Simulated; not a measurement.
# C2H6Se (SMILES C[Se]C): energies and forces away from the minimum

One table from this session's results is given with a row withheld; the runs are named, their logs left out.

Program: an electronic-structure code, Gaussian basis. Level of theory: single points with forces in def2-TZVPP. These are calculated values, not measurements.

Levels: PBE-D4, r2SCAN-D4, PBE0-D4, wB97M-V, Hartree-Fock, MP2, CCSD, CCSD(T). Each coordinate is moved by a Gaussian draw of the width named (0.7 of it for atoms other than hydrogen): 0.04, 0.02 Å.

Correlated methods freeze the cores. Filled d shells of the heavier atoms are correlated.

9 further runs of the same task are left out: 9 set aside as unsound or not needed.

### The starting structure

The minimum, relaxed at PBE0-D4: SMILES `C[Se]C`, 9 atoms, charge 0, spin multiplicity 1.

Atoms are counted from 1 here; the program's logs count them from 0.

Bond lengths: C1–Se2 1.940 Å, C1–H4 1.090 Å, C1–H5 1.089 Å, C1–H6 1.090 Å, Se2–C3 1.940 Å, C3–H7 1.090 Å, C3–H8 1.090 Å, C3–H9 1.089 Å. Angles: Se2–C1–H4 110.4°, Se2–C1–H5 107.0°, Se2–C1–H6 110.4°, H4–C1–H5 109.3°, H4–C1–H6 110.4°, H5–C1–H6 109.3°, C1–Se2–C3 96.9°, Se2–C3–H7 110.4°, Se2–C3–H8 110.4°, Se2–C3–H9 107.0°, H7–C3–H8 110.4°, H7–C3–H9 109.3°, H8–C3–H9 109.3°.

Coordinates:

```
C    -0.5944    0.6684   -1.1380
Se    1.1371    0.5697   -0.2682
C     0.6257   -0.6728    1.1314
H    -0.8926   -0.3138   -1.5032
H    -0.4894    1.3493   -1.9820
H    -1.3430    1.0607   -0.4504
H    -0.1582   -0.2422    1.7538
H     0.2916   -1.6155    0.6991
H     1.5115   -0.8502    1.7403
```

Energies of the minimum (eV), from earlier single points: PBE-D4 -67509.56219, r2SCAN-D4 -67520.72646, PBE0-D4 -67512.08880, B3LYP-D4 -67523.87524, wB97M-V -67517.23999, CCSD(T) -67478.60711.

Set-up of the first run:

The input, ccsdt-tzvpp/in.yaml:

```yaml
crystal:
  periodic: [false, false, false]
  atoms:
    - {symbol: C, position_ang: [-0.619466, 0.668813, -1.127173]}
    - {symbol: Se, position_ang: [1.153462, 0.493689, -0.290772]}
    - {symbol: C, position_ang: [0.637422, -0.696698, 1.107299]}
    - {symbol: H, position_ang: [-0.912548, -0.285037, -1.516330]}
    - {symbol: H, position_ang: [-0.452386, 1.339126, -1.950083]}
    - {symbol: H, position_ang: [-1.361309, 1.001285, -0.449972]}
    - {symbol: H, position_ang: [-0.162760, -0.238537, 1.736323]}
    - {symbol: H, position_ang: [0.241231, -1.580941, 0.720500]}
    - {symbol: H, position_ang: [1.526577, -0.861988, 1.772521]}
basis:
  gaussian: {orbitals: def2-TZVPP}
correlation: {method: ccsd_t}
output: {forces: true}
```

The command line of these runs was not kept.

Steps of the session up to this table: Structure 1, width 0.04 Å; Structure 2, width 0.02 Å.

One of the session's tables, all rows but one given; the rest of the session is left out.

```
   method  RMS force component (eV/Å)  angle to CCSD(T) forces (°)  dipole (D)
   PBE-D4                           ?                            ?           ?
r2SCAN-D4                       0.805                          0.7        1.57
  PBE0-D4                       0.798                          3.9        1.54
  wB97M-V                       0.801                          3.2        1.48
  CCSD(T)                       0.803                    reference        1.49
```

Q: Estimate the row for PBE-D4 from the others.

The run gave: RMS force component (eV/Å): 0.788; angle to CCSD(T) forces (°): 9.4; dipole (D): 1.47. In the column «RMS force component (eV/Å)» it is the lowest.

Time and hardware: 38 timed runs behind this (inputs of 9 atoms) needed 1 s to 4.5 min of wall time each (median 2.4 s), on 4 threads (processor not recorded). For example: PBE-D4/def2-TZVPP (7 runs), 1 to 1.6 s each; B3LYP-D4/def2-TZVPP, 1.4 s; PBE0-D4/def2-TZVPP (7 runs), 1.3 to 2.4 s each; wB97M-V/def2-TZVPP (7 runs), 3.9 to 6 s each; PBE0-D4/def2-TZVP relaxation, 8.5 s; CCSD(T)/def2-TZVPP (7 runs), 36 s to 4.5 min each. The times give a sense of scale, and aren't a controlled comparison. The program was a development build.
